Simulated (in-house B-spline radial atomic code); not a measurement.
# Lv⁷³⁺: ionisation energy by several methods

Wanted: one ionisation energy, Lv⁷³⁺ to configuration [Kr] 4d6, up the ladder of functionals.

Method: scalar-relativistic (X2C), several functionals, spin-polarised; spherical all-electron atom at the radial basis limit. Code: in-house B-spline radial atomic code version 1.

### Step 1. What is computed

- element: livermorium (Z = 116)
- charge: +73
- electrons: 43
- configuration: [Kr] 4d7
- nucleus: Fermi, rms radius 6.123 fm

The outer shells:

[Kr] 4d7
```
[Kr] core
4d [↑↓][↑↓][↑ ][↑ ][↑ ]
```

Where spins are not typed, each open shell is filled with up spins first.

The configuration is taken from the isoelectronic series.

### Step 2. SCAN, a meta-GGA

The run's settings:

```ini
Z = 116
electrons = 43.0
configuration = [Kr] 4d7
hamiltonian = x2c
method = scan,scan
spin_polarised = True
nucleus = fermi
rms_radius = 6.122588435307758
mass_number = 293
atomic_mass = 293.204583
speed_of_light = 137.035999084
```

Main fields of the result record, rounded:

```text
{
  "status": "converged",
  "scf [iteration, energy, orbital gradient]": [
    [1, -47032.4868296, 0.597],
    [2, -47032.5123834, 0.00226],
    [3, -47032.5123846, 0.00113],
    [4, -47032.5123849, 0.000566],
    [5, -47032.512385, 2.12e-05],
    [6, -47032.512385, 1.76e-06],
    [7, -47032.512385, 1.15e-07]
  ],
  "energy [hartree]": {"total": -47032.512385, "kinetic": 72212.8085858, "nuclear": -126520.128427, "coulomb": 7850.12586429, "xc": -575.318408558},
  "orbitals [hartree, bohr; first row names the columns]": [
    ["name", "occ", "eps", "<r>", "<r^2>", "<1/r>", "r_max"],
    ["1s up", 1.0, -7913.8992, 0.008062, 0.00010081, 262.7, 0.0035944],
    ["1s down", 1.0, -7913.8917, 0.008062, 0.00010081, 262.7, 0.0035944],
    ["2s up", 1.0, -1776.1974, 0.037073, 0.0017093, 66.773, 0.031557],
    ["2s down", 1.0, -1776.0036, 0.037071, 0.0017092, 66.779, 0.031557],
    ["2p up", 3.0, -1367.5988, 0.038284, 0.0018281, 34.8, 0.02894],
    ["2p down", 3.0, -1367.3929, 0.038281, 0.0018279, 34.802, 0.028937],
    ["3s up", 1.0, -601.57319, 0.099037, 0.01141, 22.153, 0.092787],
    ["3s down", 1.0, -601.44694, 0.099046, 0.01141, 22.145, 0.092825],
    ["3p up", 3.0, -491.49889, 0.10819, 0.013721, 13.878, 0.10094],
    ["3p down", 3.0, -491.37257, 0.10817, 0.013714, 13.877, 0.10096],
    ["3d up", 5.0, -421.87807, 0.10171, 0.012044, 11.741, 0.084672],
    ["3d down", 5.0, -421.65554, 0.1017, 0.012041, 11.74, 0.084725],
    ["4s up", 1.0, -277.30365, 0.20313, 0.046785, 9.6465, 0.20068],
    ["4s down", 1.0, -276.6203, 0.20312, 0.046789, 9.6519, 0.20059],
    ["4p up", 3.0, -238.0402, 0.22273, 0.056523, 6.8131, 0.22133],
    ["4p down", 3.0, -237.36367, 0.22283, 0.056576, 6.8091, 0.22132],
    ["4d up", 5.0, -210.58378, 0.22546, 0.058353, 5.9567, 0.22164],
    ["4d down", 2.0, -209.90862, 0.22556, 0.058414, 5.9553, 0.22161]
  ],
  "sum_r [bohr^k]": {"-1": 1214.582, "1": 5.505568, "2": 1.081601},
  "ionisation_energy [hartree]": 211.705751
}
```

It took 0.3 s on 1 thread, shared host.

The run also solves the next ion with the same method; the record keeps the difference, ionisation_energy. Meta-GGA runs start from a PBE run whose iterations are not counted.

### Step 3. PBEsol, a GGA

The settings differ from step 2 so:

```diff
@@ -4,3 +4,3 @@
 hamiltonian = x2c
-method = scan,scan
+method = pbesol
 spin_polarised = True
```

Results of the run:

```text
{
  "status": "converged",
  "iterations": 8,
  "energy [hartree]": {"total": -47021.4723945, "kinetic": 72197.041306, "nuclear": -126503.877565, "coulomb": 7849.51893697, "xc": -564.155072789},
  "orbitals [hartree, bohr; first row names the columns]": [
    ["name", "occ", "eps", "<r>"],
    ["1s up", 1.0, -7904.5675, 0.0080645],
    ["1s down", 1.0, -7904.5632, 0.0080645],
    ["2s up", 1.0, -1772.5851, 0.037095],
    ["2s down", 1.0, -1772.3756, 0.037093],
    ["2p up", 3.0, -1365.361, 0.038289],
    ["2p down", 3.0, -1365.1578, 0.038286],
    ["3s up", 1.0, -599.82069, 0.099126],
    ["3s down", 1.0, -599.68742, 0.099123],
    ["3p up", 3.0, -490.39604, 0.10827],
    ["3p down", 3.0, -490.25941, 0.10825],
    ["3d up", 5.0, -421.25413, 0.10171],
    ["3d down", 5.0, -421.05301, 0.10171],
    ["4s up", 1.0, -276.58868, 0.20292],
    ["4s down", 1.0, -276.10103, 0.20289],
    ["4p up", 3.0, -237.49207, 0.22276],
    ["4p down", 3.0, -237.0054, 0.22281],
    ["4d up", 5.0, -210.40062, 0.22541],
    ["4d down", 2.0, -209.90965, 0.22549]
  ],
  "sum_r [bohr^k]": {"-1": 1214.445, "1": 5.505545, "2": 1.081596},
  "ionisation_energy [hartree]": 211.743107
}
```

Wall time 0.2 s (1 thread, shared host).

### Step 4. OLYP, a GGA

The settings differ from step 3 so:

```diff
@@ -4,3 +4,3 @@
 hamiltonian = x2c
-method = pbesol
+method = optx,lyp
 spin_polarised = True
```

Results of the run:

```text
{
  "status": "converged",
  "iterations": 8,
  "energy [hartree]": {"total": -47043.4115469, "kinetic": 72252.9762786, "nuclear": -126562.896425, "coulomb": 7852.86412949, "xc": -586.355529846},
  "orbitals [hartree, bohr; first row names the columns]": [
    ["name", "occ", "eps", "<r>"],
    ["1s up", 1.0, -7906.4501, 0.008062],
    ["1s down", 1.0, -7906.4461, 0.008062],
    ["2s up", 1.0, -1773.7939, 0.037084],
    ["2s down", 1.0, -1773.5715, 0.037081],
    ["2p up", 3.0, -1366.1378, 0.038286],
    ["2p down", 3.0, -1365.9214, 0.038282],
    ["3s up", 1.0, -600.38315, 0.099083],
    ["3s down", 1.0, -600.24343, 0.099078],
    ["3p up", 3.0, -490.81226, 0.10824],
    ["3p down", 3.0, -490.66609, 0.10821],
    ["3d up", 5.0, -421.70415, 0.10166],
    ["3d down", 5.0, -421.48621, 0.10166],
    ["4s up", 1.0, -276.90187, 0.20283],
    ["4s down", 1.0, -276.38225, 0.2028],
    ["4p up", 3.0, -237.75204, 0.22263],
    ["4p down", 3.0, -237.23521, 0.22267],
    ["4d up", 5.0, -210.65586, 0.22524],
    ["4d down", 2.0, -210.12956, 0.22531]
  ],
  "sum_r [bohr^k]": {"-1": 1215.105, "1": 5.502462, "2": 1.080218},
  "ionisation_energy [hartree]": 211.957484
}
```

Wall time 0.19 s (1 thread, shared host).

### Step 5. r2SCAN, a meta-GGA

The settings differ from step 4 so:

```diff
@@ -4,3 +4,3 @@
 hamiltonian = x2c
-method = optx,lyp
+method = r2scan
 spin_polarised = True
```

Results of the run:

```text
{
  "status": "converged",
  "iterations": 7,
  "energy [hartree]": {"total": -47031.1605664, "kinetic": 72211.4300472, "nuclear": -126518.520244, "coulomb": 7849.8822375, "xc": -573.952606822},
  "orbitals [hartree, bohr; first row names the columns]": [
    ["name", "occ", "eps", "<r>"],
    ["1s up", 1.0, -7913.8242, 0.008062],
    ["1s down", 1.0, -7913.8224, 0.008062],
    ["2s up", 1.0, -1776.1984, 0.037079],
    ["2s down", 1.0, -1775.8927, 0.037075],
    ["2p up", 3.0, -1367.631, 0.038289],
    ["2p down", 3.0, -1367.339, 0.038283],
    ["3s up", 1.0, -601.46046, 0.099035],
    ["3s down", 1.0, -601.36363, 0.099047],
    ["3p up", 3.0, -491.41533, 0.10819],
    ["3p down", 3.0, -491.32487, 0.10817],
    ["3d up", 5.0, -421.88731, 0.10169],
    ["3d down", 5.0, -421.65482, 0.1017],
    ["4s up", 1.0, -277.26271, 0.20313],
    ["4s down", 1.0, -276.57517, 0.20312],
    ["4p up", 3.0, -238.01778, 0.22275],
    ["4p down", 3.0, -237.33258, 0.22286],
    ["4d up", 5.0, -210.59648, 0.22549],
    ["4d down", 2.0, -209.9008, 0.2256]
  ],
  "sum_r [bohr^k]": {"-1": 1214.571, "1": 5.505811, "2": 1.081712},
  "ionisation_energy [hartree]": 211.694764
}
```

It took 0.3 s on 1 thread, shared host.

### Step 6. Results

| method | rung | total energy (hartree) | ΔSCF (eV) | −ε highest (eV) |
| --- | --- | --- | --- | --- |
| PBEsol | GGA | -47021.4724 | 5761.82 | 5711.93 (4d down) |
| OLYP | GGA | -47043.4115 | 5767.66 | 5717.92 (4d down) |
| SCAN | meta-GGA | -47032.5124 | 5760.81 | 5711.90 (4d down) |
| r2SCAN | meta-GGA | -47031.1606 | 5760.51 | 5711.69 (4d down) |

**Reading.** For the ionisation energy the methods span 7.15 eV, from r2SCAN (5760.51 eV) to OLYP (5767.66 eV), which is 0.12 % of the mean. No tabulated value is at hand. Unless a run is two- or four-component, spin-orbit splitting is missing, and it is large in so heavy an atom.

Members of this set that are not shown: 3 used exact exchange with fractional occupations of an open shell, which is unsound here.

Cost against accuracy (CPU time on one thread of a shared host; * marks runs that also wrote radial tables):

| method | CPU time |
| --- | --- |
| OLYP | 0.19 s |
| PBEsol | 0.2 s |
| SCAN | 0.3 s |
| r2SCAN | 0.3 s |
